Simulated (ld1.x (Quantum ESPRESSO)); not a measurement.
# A TM potential for Mo, from input to tests

Task: generate the file, and judge it by its errors in other configurations, its logarithmic derivatives, its ghosts and its cutoff.

Method: ld1.x (Quantum ESPRESSO) 7.5, PBE, scalar-relativistic.

## 1. Starting point

Typed settings, in words:

```
element                        : molybdenum (Mo, Z = 42)
type                           : norm-conserving Troullier–Martins (Kleinman–Bylander form)
frozen core                    : [Ar] 3d10
valence charge                 : 14
reference configuration        : 4s2 4p6 4d5 5s1 5p0
partial waves                  : 4s (bound): rc 1.20 bohr; 4p (bound): rc 1.10 bohr; 4d (bound): rc 1.80 bohr
occupied shells without a wave : 5s
local potential                : all-electron potential smoothed inside 1.65 bohr (lloc = -1)
core correction                : a·sin(br)/r model core inside 0.60 bohr
```

The outer shells as boxes (Hund's rule for the drawing; the calculation is spin-unpolarised):

```
[Ar] core
3d [↑↓][↑↓][↑↓][↑↓][↑↓]
4s [↑↓]
4p [↑↓][↑↓][↑↓]
4d [↑ ][↑ ][↑ ][↑ ][↑ ]
5s [↑ ]
5p [  ][  ][  ]
```

## 2. The generation run

Input file Mo.in:

```
 &input
   title='Mo', zed=42., rel=1, dft='PBE', iswitch=3,
   config='[Kr] 4d5 5s1 5p0',
   nld=3, rlderiv=1.95, eminld=-7.0, emaxld=5.0, deld=0.02
 /
 &inputp
   pseudotype=2, tm=.true., lloc=-1, rcloc=1.65,
   nlcc=.true., rcore=0.60,
   file_pseudopw='Mo.UPF', file_wfcaegen='ae.wfc', file_wfcncgen='nc.wfc', file_beta='beta', file_chi='chi'
 /
3
4S  1  0   2.00   0.00  1.20  1.20  0.0
4P  2  1   6.00   0.00  1.10  1.10  0.0
4D  3  2   5.00   0.00  1.80  1.80  0.0
 &test
   configts(1)='4s2 4p6 4d5 5s1 5p0'
 /
```

On the command line:

```bash
$ ld1.x < Mo.in > Mo.out
```

The output, Mo.out (without the banner and most projector matrices):

```text
     Program LD1 v.7.5
     --------------------------- All-electron run ----------------------------

     Mo
     scalar relativistic calculation

     atomic number is 42.00
     dft =PBE   lsd =0 sic =0 latt =0  beta=0.20 tr2=1.0E-14
     Exchange-correlation= PBE
                           (   1   4   3   4   0   0   0)
     mesh =1229 r(mesh) = 100.71859 a.u. xmin = -7.00 dx = 0.01250
     1 Ry =  13.60569312 eV, c = 137.03599908

     n l     nl                  e(Ry)          e(Ha)          e(eV)
     1 0     1S 1( 2.00)     -1456.9408      -728.4704    -19822.6900
     2 0     2S 1( 2.00)      -205.7692      -102.8846     -2799.6323
     2 1     2P 1( 6.00)      -183.9502       -91.9751     -2502.7696
     3 0     3S 1( 2.00)       -35.0245       -17.5123      -476.5332
     3 1     3P 1( 6.00)       -27.8740       -13.9370      -379.2445
     4 0     4S 1( 2.00)        -4.7294        -2.3647       -64.3466
     4 1     4P 1( 6.00)        -2.8286        -1.4143       -38.4852
     3 2     3D 1(10.00)       -16.2417        -8.1208      -220.9794
     4 2     4D 1( 5.00)        -0.2758        -0.1379        -3.7528
     5 0     5S 1( 1.00)        -0.3003        -0.1502        -4.0863
     5 1     5P 1( 0.00)        -0.0767        -0.0383        -1.0434

     final scf error:  3.0E-18 reached in  30 iterations

     Etot =   -8097.243804 Ry,   -4048.621902 Ha, -110168.614337 eV

     Ekin =    8348.961097 Ry,    4174.480548 Ha,  113593.402581 eV
     Encl =  -19514.479581 Ry,   -9757.239791 Ha, -265508.020635 eV
     Eh   =    3315.195666 Ry,    1657.597833 Ha,   45105.534870 eV
     Exc  =    -246.920985 Ry,    -123.460493 Ha,   -3359.531153 eV

     normalization and overlap integrals

     s(1S/1S) =  1.000000  <r> =   0.0352  <r2> =    0.0017  r(max) =   0.0229
     s(2S/2S) =  1.000000  <r> =   0.1537  <r2> =    0.0279  r(max) =   0.1303
     s(2P/2P) =  1.000000  <r> =   0.1340  <r2> =    0.0219  r(max) =   0.1041
     s(3S/3S) =  1.000000  <r> =   0.4289  <r2> =    0.2107  r(max) =   0.3819
     s(3P/3P) =  1.000000  <r> =   0.4306  <r2> =    0.2158  r(max) =   0.3771
     s(4S/4S) =  1.000000  <r> =   1.1075  <r2> =    1.3914  r(max) =   0.9874
     s(4P/4P) =  1.000000  <r> =   1.2378  <r2> =    1.7597  r(max) =   1.0777
     s(3D/3D) =  1.000000  <r> =   0.4153  <r2> =    0.2074  r(max) =   0.3246
     s(4D/4D) =  1.000000  <r> =   1.9997  <r2> =    5.0758  r(max) =   1.3838
     s(5S/5S) =  1.000000  <r> =   3.5954  <r2> =   14.9208  r(max) =   2.9295
     s(5P/5P) =  1.000000  <r> =   5.3883  <r2> =   34.4647  r(max) =   4.1055

     ------------------------ End of All-electron run ------------------------

     --------------------- Generating NC pseudopotential ---------------------

      Generating local potential from pseudized AE potential:
      Matching radius rcloc =   1.6500

      Local pseudo, rcloc= 1.669 Estimated cut-off energy=     9.03 Ry

      Computing core charge for nlcc:

       r > 0.61 : true rho core
       r < 0.61 : rho core = a sin(br)/r    a=  58.94  b=   4.32

      Integrated core pseudo-charge :  12.29

      Wfc   4S  rcut= 1.206  Using Troullier-Martins method

      Wfc   4P  rcut= 1.091  Using Troullier-Martins method

      Wfc   4D  rcut= 1.799  Using Troullier-Martins method

     ------------------- End of pseudopotential generation -------------------

     [... the all-electron block is printed once more ...]


     Computing logarithmic derivative in   1.95150
     Computing logarithmic derivative in   1.95150
     Computing the partial wave expansion
     R is outside the sphere for l=    0 j= 0.00
     R is outside the sphere for l=    1 j= 0.00
     R is outside the sphere for l=    2 j= 0.00

     ---------------------- Testing the pseudopotential ----------------------

     Mo
     scalar relativistic calculation

     atomic number is 42.00   valence charge is 14.00
     dft =PBE   lsd =0 sic =0 latt =0  beta=0.20 tr2=1.0E-14
     mesh =1229 r(mesh) = 100.71859 xmin = -7.00 dx = 0.01250

     n l     nl             e AE (Ry)        e PS (Ry)    De AE-PS (Ry)
     1 0     4S   1( 2.00)       -4.72938       -4.72944        0.00006
     2 1     4P   1( 6.00)       -2.82861       -2.82865        0.00004
     3 2     4D   1( 5.00)       -0.27582       -0.27582       -0.00000
     2 0     5S   1( 1.00)       -0.30034       -0.29500       -0.00534  !
     3 1     5P   1( 0.00)       -0.07669       -0.07592       -0.00077

     eps = 6.2E-15  iter = 15

     Etot =   -8097.243804 Ry,   -4048.621902 Ha, -110168.614337 eV
     Etotps =  -171.952317 Ry,     -85.976158 Ha,   -2339.530453 eV

     Ekin =      45.028729 Ry,      22.514364 Ha,     612.647065 eV
     Encl =    -279.148573 Ry,    -139.574287 Ha,   -3798.009824 eV
     Ehrt =     112.000500 Ry,      56.000250 Ha,    1523.844433 eV
     Ecxc =     -53.557818 Ry,     -26.778909 Ha,    -728.691235 eV
     (Ecc =     -35.807279 Ry,     -17.903640 Ha,    -487.182853 eV)
     Epseu=       3.724846 Ry,       1.862423 Ha,      50.679107 eV

     ---------------------- End of pseudopotential test ----------------------
```

It took 1.6 s on 1 thread of Neoverse-V1, shared host. This counts the later configuration tests of the new file too.

Partial waves on a coarse radial grid (AE all-electron, PS pseudo):

```
r (bohr)    4d AE   4d PS
   0.090  -0.1025  0.0014
   0.180  -0.2819  0.0109
   0.270  -0.3413  0.0351
   0.360  -0.2764  0.0782
   0.450  -0.1397  0.1407
   0.540   0.0234  0.2198
   0.630   0.1846  0.3098
   0.720   0.3291  0.4033
   0.810   0.4509  0.4926
   0.900   0.5484  0.5715
   0.990   0.6224  0.6358
   1.080   0.6754  0.6837
   1.170   0.7103  0.7158
   1.260   0.7305  0.7340
   1.350   0.7388  0.7407
   1.440   0.7377  0.7387
   1.530   0.7297  0.7300
   1.620   0.7163  0.7164
   1.710   0.6991  0.6991
   1.800   0.6792  0.6792
   1.890   0.6575  0.6575
   1.980   0.6347  0.6347
   2.070   0.6112  0.6112
   2.160   0.5876  0.5876
   2.250   0.5640  0.5640
   2.340   0.5408  0.5408
```

(Continued in part 2 of 2.)
